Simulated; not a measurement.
# WS2 (CdCl2 (3R octahedral) bulk): Wannier inputs, tried as typed

Aim: run 3 Wannier inputs for WS2 (CdCl2 (3R octahedral) bulk) as typed, and read from each log whether it ends well.

Method: plane waves, PAW; the settings change from run to run, as each input shows.

2 further runs of the same task are left out: 2 that didn't finish. Runs told in other sessions of the task aren't counted.

## (1) The structure to begin with

The structure is trigonal, space group R-3m (No. 166). Conventional cell: a = 3.197 Å, b = 3.197 Å, c = 18.261 Å, α = 90.00°, β = 90.00°, γ = 120.00°. W (site symmetry -3m) has 6 S at 2.42 Å in its first shell of neighbours. S (site symmetry 3m) is surrounded by 3 W at 2.42 Å.

Structure file:

```cif
data_structure
_symmetry_space_group_name_H-M 'P 1'
_symmetry_Int_Tables_number 1
_cell_length_a 6.3608
_cell_length_b 6.3608
_cell_length_c 6.3608
_cell_angle_alpha 29.111
_cell_angle_beta 29.111
_cell_angle_gamma 29.111
_cell_volume 53.89
loop_
_atom_site_label
_atom_site_type_symbol
_atom_site_fract_x
_atom_site_fract_y
_atom_site_fract_z
_atom_site_occupancy
W1 W 0.00000 0.00000 0.00000 1
S1 S 0.24773 0.24773 0.24773 1
S2 S 0.75227 0.75227 0.75227 1
```

The cell was relaxed beforehand with r2SCAN+rVV10; those runs aren't shown. No spin polarisation is used; should the compound be magnetic, its bands and low-energy spectrum would differ. No run includes spin-orbit coupling, which matters for W.

## (2) Try 1

The input, input.yaml:

```yaml
crystal:
  lattice:
    - [1.5985959956, 0.9229498284, 6.0871024982]
    - [-1.5985959956, 0.9229498284, 6.0871024982]
    - [0.0, -1.8458996568, 6.0871024982]
  atoms:
    - { symbol: W, position: [0.0, 0.0, 0.0] }
    - { symbol: S, position: [0.2477300228, 0.2477300228, 0.2477300228] }
    - { symbol: S, position: [0.7522699772, 0.7522699772, 0.7522699772] }
kpoints:
  mp_grid: { grid: [8, 8, 8] }
  band_path:
    path:
      - [[0.0, 0.0, 0.0], [0.5, 0.5, 0.5], [0.8180068083208, 0.1819931916792, 0.5]]
      - [[0.5, -0.1819931916792, 0.1819931916792], [0.5, 9.847157417517e-17, -4.288641166765e-17], [0.0, 0.0, 0.0], [0.3409965958396, -0.3409965958396, 4.230319738108e-18]]
      - [[0.6590034041604, 2.138433569743e-16, 0.3409965958396], [0.5, 1.431643640529e-16, 0.5], [0.0, 0.0, 0.0]]
    npoints: 10
hamiltonian:
  xc: pbe
scf:
  occupations: { method: fermi_dirac, width: 0.02 }
  n_extra_bands: 12
output:
  forces: false
  stress: false
  eigenvalues: true
  wannier:
    kmesh: [6, 6, 6]
    projections:
      - { species: S, l: s, shell: 3 }
      - { species: S, l: p, shell: 3 }
      - { species: W, l: s, shell: 6 }
      - { species: W, l: p, shell: 6 }
    minimise: true
    write_hr: true
    conv_tol: 1.0e-08
    max_iter: 3000
    disentanglement: { window: [-14.13, 27.87], frozen_window: [3.87, 13.37] }
```

Launch:

```console
> dft run input.yaml --threads 4 --pin off --max-ram 3686MiB --backend cpu --events-out ev --progress --plain --runs-dir out
```

What it wrote:

```text
Warning: RAYON_NUM_THREADS=4 ignored (pool sized by the plan → 4); use --threads N
basis.fft_grid_basis auto: the FFT boxes are laid along the combinations [[1, 0, -1], [0, 1, -1], [0, 0, 1]] of the cell's own vectors, 3.197, 3.197 and 6.361 Å long. The dense box has 24×24×45 points. Along the cell's own vectors, as sized, it would have 45×45×45, 3.52 times as many. Of the 12 symmetry operations that the crystal satisfies within crystal.symmetry.tolerance (time reversal apart; of a slab, those that keep its plane) the dense box along the cell's own vectors carries 12, and the one as laid loses 8 of those. basis.fft_grid_basis: typed keeps the cell's own vectors: state it where this run's energies or levels are differenced outside the engine with another run's, or held beside a run that keeps those vectors.
W: the file doesn't list 6p, so it is added from the neutral free atom; the dataset's partial waves leave at most 2.5e-6 of an orbital's norm unspanned inside its sphere
scf.n_extra_bands = 12 over 13 filled bands (N_el = 26.0): the run solves 25 bands
Engine: dft, aarch64-unknown-linux-gnu
Pseudopotentials: kind: paw
Pseudopotential: W, paw, valence charge 14, recommended cutoff 420 eV (normal), W.paw
Pseudopotential: S, paw, valence charge 6, recommended cutoff 420 eV (normal), S.paw
Functional definition: PBE
  parameter kappa = 0.804
  parameter beta = 0.06672455060314922
  exchange = pbe_x(kappa = kappa, mu = beta*pi^2/3)
  correlation = pbe_c(beta = beta)
Crystal: 3 atoms, lattice volume = 53.886 Å³
Basis set: ecut = 420 eV, 1071 PW (Γ), FFT grids on a1−a3, a2−a3, a3
Bands: 25, of which v1, the nominal top of the filled ones, is band 13 counted from 1 (12 counted from 0)
Symmetry: 12 space group operations
Space group: R-3m (ITA 166), of the structure as read, at distance tolerance 3.8e-5 Å
k-points: 65 of 512
Non-local potential: W, projectors of the file, l = 0: 3, l = 1: 2, l = 2: 2, l = 3: 1
Non-local potential: S, projectors of the file, l = 0: 2, l = 1: 2, l = 2: 2
PAW form: soft (Blöchl's): semilocal exchange-correlation on the pseudo side does not see the compensation charge
PAW one-centre angular grid: W, 590 points (default); XC on 64 Gauss nodes
PAW one-centre angular grid: S, 110 points (default); XC on 64 Gauss nodes
Initial density: superposition of atomic densities (neutral atoms: chi_scale 0, normalization atom), corrected by the library's trained network
Initial wavefunctions: pseudopotential atomic-orbital guess
Functional: x = pbe(κ = 0.804, μ = 0.2195149727645171), c = pbe(β = 0.06672455060314922)
SCF iter   1: F=—  HF=-12190.504924 eV  |F-HF|=—  |Δ(HF+E_count)|=         —  Δρ=4.10e-3  dr2=1.68e-2  ethr=1.77e-3  ⟨swp⟩=6.1  Hψ=8889  notcnv=0  defer=82
preconditioner: auto → LDOS  [metal: Δε(μ)=0.015 eV  Ē_g=13.380 eV  σ=0.020 eV  W_gap=0.18  n_scr=16 (ndim 8)  ℏωp=21.5 eV  f_vac=0.011  D(μ)=2.22/eV (n_scr^D=22)  β→1.0]
SCF iter   2: F=—  HF=-12190.503798 eV  |F-HF|=—  |Δ(HF+E_count)|=   1.13e-3  Δρ=1.97e-3  dr2=3.50e-3  ethr=6.47e-5  ⟨swp⟩=3.0  Hψ=2986  notcnv=0  defer=355
SCF iter   3: F=—  HF=-12190.503009 eV  |F-HF|=—  |Δ(HF+E_count)|=   7.89e-4  Δρ=3.94e-4  dr2=1.64e-4  ethr=1.34e-5  ⟨swp⟩=2.0  Hψ=2128  notcnv=0  defer=355
SCF iter   4: F=—  HF=-12190.502987 eV  |F-HF|=—  |Δ(HF+E_count)|=   2.22e-5  Δρ=1.01e-4  dr2=5.58e-6  ethr=6.31e-7  ⟨swp⟩=2.0  Hψ=1774  notcnv=0  defer=355
SCF iter   5: F=—  HF=-12190.502990 eV  |F-HF|=—  |Δ(HF+E_count)|=   3.18e-6  Δρ=1.77e-5  dr2=1.84e-7  ethr=2.15e-8  ⟨swp⟩=2.3  Hψ=1817  notcnv=0  defer=355
SCF iter   6: F=-12190.502990 eV  HF=-12190.502990 eV  |F-HF|=2.63e-9  |Δ(HF+E_count)|=   6.36e-8  Δρ=3.50e-6  dr2=6.76e-9  ethr=3.85e-10  ⟨swp⟩=7.6  Hψ=5979  notcnv=0
SCF 1 converged in 6 iterations: F = -12190.502990 eV  dr2 = 6.76e-9
NSCF: frozen V_eff on 73 k-points
NSCF: frozen V_eff on 35 k-points
the Wannier pass solved 35 of the 216 points of its mesh, and has the states at the others by symmetry: states obtained by the crystal's operations at points that were solved too leave a residual of 4.74e-13 eV (read by the count's bands and the next), within 8.33e-6 eV
NSCF: frozen V_eff on 35 k-points
the Wannier pass solved 35 of the 216 points of its mesh, and has the states at the others by symmetry: states obtained by the crystal's operations at points that were solved too leave a residual of 3.15e-13 eV (read by the count's bands and the next), within 8.33e-6 eV
SCF converged after 6 iterations
Free energy (F): -12190.502990 eV
Harris-Foulkes:  -12190.502990 eV  (|F-HF|=2.63e-9)
Internal energy: -12190.500210 eV  (E = F + TS)
E sigma→0 (E₀):  -12190.501600 eV
Entropy (-TS):   -0.002780 eV (-0.927 meV/atom)
Fermi energy:    11.786115 eV
--- Per-component energies (eV) ---
  E_band       = -190.550576
  E_kinetic    = 666.030989
  E_local      = -1705.635746  (includes V_loc(G=0)·N_el)
  E_nonlocal   = 57.678496
  E_hartree    = 670.543776
  E_xc         = -461.779380
  E_vxc        = -414.557577  (∫ρ·V_xc dr)
  E_paw        = -9763.182710  (= ΣΔE_a)
  E_vpaw       = -135.151683  (= ΣTr[D̂ρ^β])
  E_aug_tail   = -0.000060  (compensation charges beyond the density's cutoff)
  E_ewald      = -1654.155576
  E_smearing   = -0.002780  (= −TS)
  E_closure    = 0.000000  (closes the sum)
  Σ components = -12190.502990   (vs F -12190.502990, Δ=0.00e0)
--- Band table (eV; the first three rows and the last of 65) ---
  k-point 0: bands = ["-63.1111", "-27.2959", "-27.2959", "-27.2953", "-3.9155", "-2.0178", "4.0412", "7.4954", "7.4954", "9.8206", "10.4844", "10.9331", "10.9331", "11.2489", "11.2489", "15.1525", "15.1525", "17.4171", "17.4171", "20.8359", "20.8359", "22.3395", "23.6611", "24.2466", "24.2466"]
  k-point 1: bands = ["-63.1088", "-27.3435", "-27.3070", "-27.2866", "-3.6475", "-1.9766", "4.3811", "6.9565", "7.6261", "9.2908", "9.9486", "10.0322", "10.5899", "11.7776", "12.1679", "14.6810", "15.0498", "18.2317", "18.4629", "20.3033", "21.5898", "22.1032", "22.7465", "23.7758", "23.9059"]
  k-point 2: bands = ["-63.1032", "-27.4569", "-27.3337", "-27.2657", "-2.9416", "-1.8463", "5.1464", "6.3994", "7.1079", "7.7107", "9.4268", "9.5713", "10.1302", "12.4690", "12.7941", "15.0020", "15.0869", "18.2393", "18.9554", "20.8982", "21.7321", "22.0916", "22.8316", "23.1936", "24.0228"]
  k-point 64: bands = ["-63.1111", "-27.2959", "-27.2959", "-27.2954", "-3.6549", "-2.4866", "5.1663", "7.5192", "7.5192", "7.5206", "10.9519", "10.9519", "11.1208", "11.1208", "11.6679", "15.2872", "15.2872", "17.4671", "18.6945", "21.0732", "21.0732", "21.5771", "22.9173", "24.4817", "24.4817"]
Error: a combination of the trial orbitals is all but absent from the optimal subspace at ik = 0: its weight there is 2.7e-15 of the largest combination's or less, which the computation cannot tell from zero, so that the projections give no starting gauge (the trial orbitals are those of output.wannier.projections, and ik = 0 is k-point 1 of the .win and .amn files); move output.wannier.disentanglement.frozen_window, whose bands are always kept in the subspace
```

Wall time 23 s (4 threads of Arm Neoverse V2, shared host); peak memory 0.43 GiB.

What is wrong: The run stopped with an error. Some combination of the trial orbitals has almost no weight, at one k point, in the states chosen from the window. Cure: choose trial orbitals that match the bands, or move the windows as the message advises.

## (3) Try 2

Changes to input.yaml since step 2:

```diff
@@ -18,3 +18,3 @@
 hamiltonian:
-  xc: pbe
+  xc: r2scan
 scf:
@@ -37,2 +37,2 @@
     max_iter: 3000
-    disentanglement: { window: [-14.13, 27.87], frozen_window: [3.87, 13.37] }
+    disentanglement: { window: [-14.2, 27.8], frozen_window: [3.8, 13.3] }
```

Launch:

```console
> dft run input.yaml --threads 4 --pin off --max-ram 3686MiB --backend cpu --events-out ev --progress --plain --runs-dir out
```

What it wrote:

```text
Warning: RAYON_NUM_THREADS=4 ignored (pool sized by the plan → 4); use --threads N
basis.fft_grid_basis auto: the FFT boxes are laid along the combinations [[1, 0, -1], [0, 1, -1], [0, 0, 1]] of the cell's own vectors, 3.197, 3.197 and 6.361 Å long. The dense box has 24×24×48 points. Along the cell's own vectors, as sized, it would have 48×48×48, 4.00 times as many. Of the 12 symmetry operations that the crystal satisfies within crystal.symmetry.tolerance (time reversal apart; of a slab, those that keep its plane) the dense box along the cell's own vectors carries 12, and the one as laid loses 8 of those. basis.fft_grid_basis: typed keeps the cell's own vectors: state it where this run's energies or levels are differenced outside the engine with another run's, or held beside a run that keeps those vectors.
W: the file doesn't list 6p, so it is added from the neutral free atom; the dataset's partial waves leave at most 2.5e-6 of an orbital's norm unspanned inside its sphere
scf.n_extra_bands = 12 over 13 filled bands (N_el = 26.0): the run solves 25 bands
[... 2 set-up lines as earlier in the session ...]
Pseudopotential: W, paw, valence charge 14, recommended cutoff 500 eV (meta_gga), W.paw
Pseudopotential: S, paw, valence charge 6, recommended cutoff 500 eV (meta_gga), S.paw
Functional definition: r2SCAN
  parameter k0 = 0.174
  parameter k1 = 0.065
  parameter a1 = 4.9479
  exchange = r2scan_x(k0 = k0, k1 = k1, a1 = a1)
  correlation = r2scan_c
Crystal: 3 atoms, lattice volume = 53.886 Å³
Basis set: ecut = 500 eV, 1367 PW (Γ), FFT grids on a1−a3, a2−a3, a3, exchange–correlation on 96×96×192 points (64 copies of the dense FFT grid, shifted against one another)
Bands: 25, of which v1, the nominal top of the filled ones, is band 13 counted from 1 (12 counted from 0)
[... 2 set-up lines as earlier in the session ...]
k-points: 65 of 512
[... 3 set-up lines as earlier in the session ...]
PAW frozen core: W, regenerated for the run's functional (the file was generated under x = pbe(κ = 0.804, μ = 0.2195149727645171), c = pbe(β = 0.06672455060314922))
PAW frozen core: S, regenerated for the run's functional (the file was generated under x = pbe(κ = 0.804, μ = 0.2195149727645171), c = pbe(β = 0.06672455060314922))
PAW one-centre angular grid: W, 590 points (default); XC on 160 Gauss nodes
PAW one-centre angular grid: S, 302 points (default); XC on 160 Gauss nodes
[... 2 set-up lines as earlier in the session ...]
Functional: x = r2scan, c = r2scan; τ floored in thin density (d = 2e-4 eV/Å³)
SCF iter   1: F=—  HF=-12210.626852 eV  |F-HF|=—  |Δ(HF+E_count)|=         —  Δρ=6.41e-3  dr2=2.88e-2  dr2_τ=6.96e-2  ethr=1.77e-3  ⟨swp⟩=6.1  Hψ=8968  notcnv=0  defer=84
preconditioner: auto → LDOS  [metal: Δε(μ)=0.013 eV  Ē_g=14.094 eV  σ=0.020 eV  W_gap=0.16  n_scr=16 (ndim 8)  ℏωp=21.5 eV  f_vac=0.011  D(μ)=2.11/eV (n_scr^D=22)  β→1.0]
SCF iter   2: F=—  HF=-12210.674072 eV  |F-HF|=—  |Δ(HF+E_count)|=   4.72e-2  Δρ=3.38e-3  dr2=7.15e-3  dr2_τ=3.81e-4  ethr=1.11e-4  ⟨swp⟩=2.6  Hψ=3159  notcnv=0  defer=356
SCF iter   3: F=—  HF=-12210.673784 eV  |F-HF|=—  |Δ(HF+E_count)|=   2.88e-4  Δρ=9.55e-4  dr2=1.50e-3  dr2_τ=2.87e-5  ethr=2.75e-5  ⟨swp⟩=2.2  Hψ=2223  notcnv=0  defer=356
SCF iter   4: F=—  HF=-12210.673922 eV  |F-HF|=—  |Δ(HF+E_count)|=   1.37e-4  Δρ=3.29e-4  dr2=4.79e-5  dr2_τ=1.63e-5  ethr=5.76e-6  ⟨swp⟩=2.0  Hψ=1991  notcnv=0  defer=356
SCF iter   5: F=—  HF=-12210.673963 eV  |F-HF|=—  |Δ(HF+E_count)|=   4.14e-5  Δρ=6.66e-5  dr2=1.99e-6  dr2_τ=1.17e-7  ethr=1.84e-7  ⟨swp⟩=2.0  Hψ=1875  notcnv=0  defer=356
SCF iter   6: F=—  HF=-12210.673967 eV  |F-HF|=—  |Δ(HF+E_count)|=   4.38e-6  Δρ=2.01e-5  dr2=1.72e-7  dr2_τ=5.89e-9  ethr=7.64e-9  ⟨swp⟩=2.0  Hψ=1957  notcnv=0  defer=356
SCF iter   7: F=-12210.673968 eV  HF=-12210.673968 eV  |F-HF|=1.03e-8  |Δ(HF+E_count)|=   4.64e-7  Δρ=5.87e-6  dr2=1.99e-8  dr2_τ=1.15e-9  ethr=3.85e-10  ⟨swp⟩=9.3  Hψ=7163  notcnv=0
SCF 1 converged in 7 iterations: F = -12210.673968 eV  dr2 = 1.99e-8
NSCF: frozen V_eff on 73 k-points
NSCF: frozen V_eff on 35 k-points
WARN: eigensolver did not converge in 4 slots of this pass, the one above among them; of largest residual over every band (k=34): 1 band(s) unlocked (lowest unlocked band 24, counted from 0; max residual 5.08e-4 eV among the unlocked bands, 5.08e-4 eV over every band); of lowest unlocked band (k=9): band 24
the Wannier pass solved 35 of the 216 points of its mesh, and has the states at the others by symmetry: states obtained by the crystal's operations at points that were solved too leave a residual of 4.31e-13 eV (read by the count's bands and the next), within 8.33e-6 eV
NSCF: frozen V_eff on 35 k-points
the Wannier pass solved 35 of the 216 points of its mesh, and has the states at the others by symmetry: states obtained by the crystal's operations at points that were solved too leave a residual of 4.81e-13 eV (read by the count's bands and the next), within 8.33e-6 eV
SCF converged after 7 iterations
Free energy (F): -12210.673968 eV
Harris-Foulkes:  -12210.673968 eV  (|F-HF|=1.03e-8)
Internal energy: -12210.671196 eV  (E = F + TS)
E sigma→0 (E₀):  -12210.672582 eV
Entropy (-TS):   -0.002772 eV (-0.924 meV/atom)
Fermi energy:    11.706161 eV
--- Per-component energies (eV) ---
  E_band       = -210.781826
  E_kinetic    = 666.256297
  E_local      = -1705.593357  (includes V_loc(G=0)·N_el)
  E_nonlocal   = 58.142703
  E_hartree    = 670.578196
  E_xc         = -432.822364
  E_vxc        = -449.334958  (∫ρ·V_xc dr)
  E_paw        = -9812.269565  (= ΣΔE_a)
  E_vpaw       = -143.675805  (= ΣTr[D̂ρ^β])
  E_aug_tail   = -0.000047  (compensation charges beyond the density's cutoff)
  E_vtau       = 22.271476  (kinetic-family band-sum trace: ∫τ·v_τ [+ j·A + Jᵃ·Aᵃ] dr)
  E_ewald      = -1654.155576
  E_core_change = -0.807482  (= ΣΔE_core)
  E_smearing   = -0.002772  (= −TS)
  E_closure    = -0.000000  (closes the sum)
  Σ components = -12210.673968   (vs F -12210.673968, Δ=0.00e0)
--- Band table (eV; the first three rows and the last of 65) ---
  k-point 0: bands = ["-65.2021", "-28.7439", "-28.7380", "-28.7380", "-4.7746", "-2.8004", "3.6241", "7.1690", "7.1690", "9.5559", "10.3661", "10.8000", "10.8000", "11.0552", "11.0552", "15.2191", "15.2191", "17.8464", "18.0033", "21.1946", "21.1946", "22.8363", "24.4174", "24.7255", "24.7255"]
  k-point 1: bands = ["-65.1996", "-28.7885", "-28.7497", "-28.7344", "-4.4958", "-2.7590", "3.9742", "6.6119", "7.3000", "9.0582", "9.7042", "9.8186", "10.4563", "11.6968", "12.0583", "14.7623", "15.1100", "18.7722", "18.8799", "20.7291", "21.9844", "22.5885", "23.2943", "24.2620", "24.3745"]
  k-point 2: bands = ["-65.1934", "-28.9087", "-28.7780", "-28.7115", "-3.7626", "-2.6269", "4.7611", "6.0414", "6.7912", "7.3781", "9.1648", "9.3216", "9.9970", "12.4488", "12.7327", "15.1007", "15.1415", "18.6098", "19.3843", "21.3490", "22.2112", "22.5664", "23.3012", "23.6506", "24.5090"]
  k-point 64: bands = ["-65.2021", "-28.7439", "-28.7380", "-28.7380", "-4.5070", "-3.2799", "4.8026", "7.1947", "7.1947", "7.1986", "10.8190", "10.8190", "10.9220", "10.9220", "11.5832", "15.3614", "15.3614", "17.8592", "19.3296", "21.4418", "21.4418", "22.2235", "23.4095", "24.9724", "24.9724"]
Error: a combination of the trial orbitals is all but absent from the optimal subspace at ik = 0: its weight there is 2.7e-15 of the largest combination's or less, which the computation cannot tell from zero, so that the projections give no starting gauge (the trial orbitals are those of output.wannier.projections, and ik = 0 is k-point 1 of the .win and .amn files); move output.wannier.disentanglement.frozen_window, whose bands are always kept in the subspace
```

Wall time 14 s (4 threads of Arm Neoverse V2, shared host); peak memory 0.54 GiB.

What is wrong: The run stopped with an error. Some combination of the trial orbitals has almost no weight, at one k point, in the states chosen from the window. Fix: choose trial orbitals that match the bands, or move the windows as the message advises.

(Continued in part 2 of 2.)
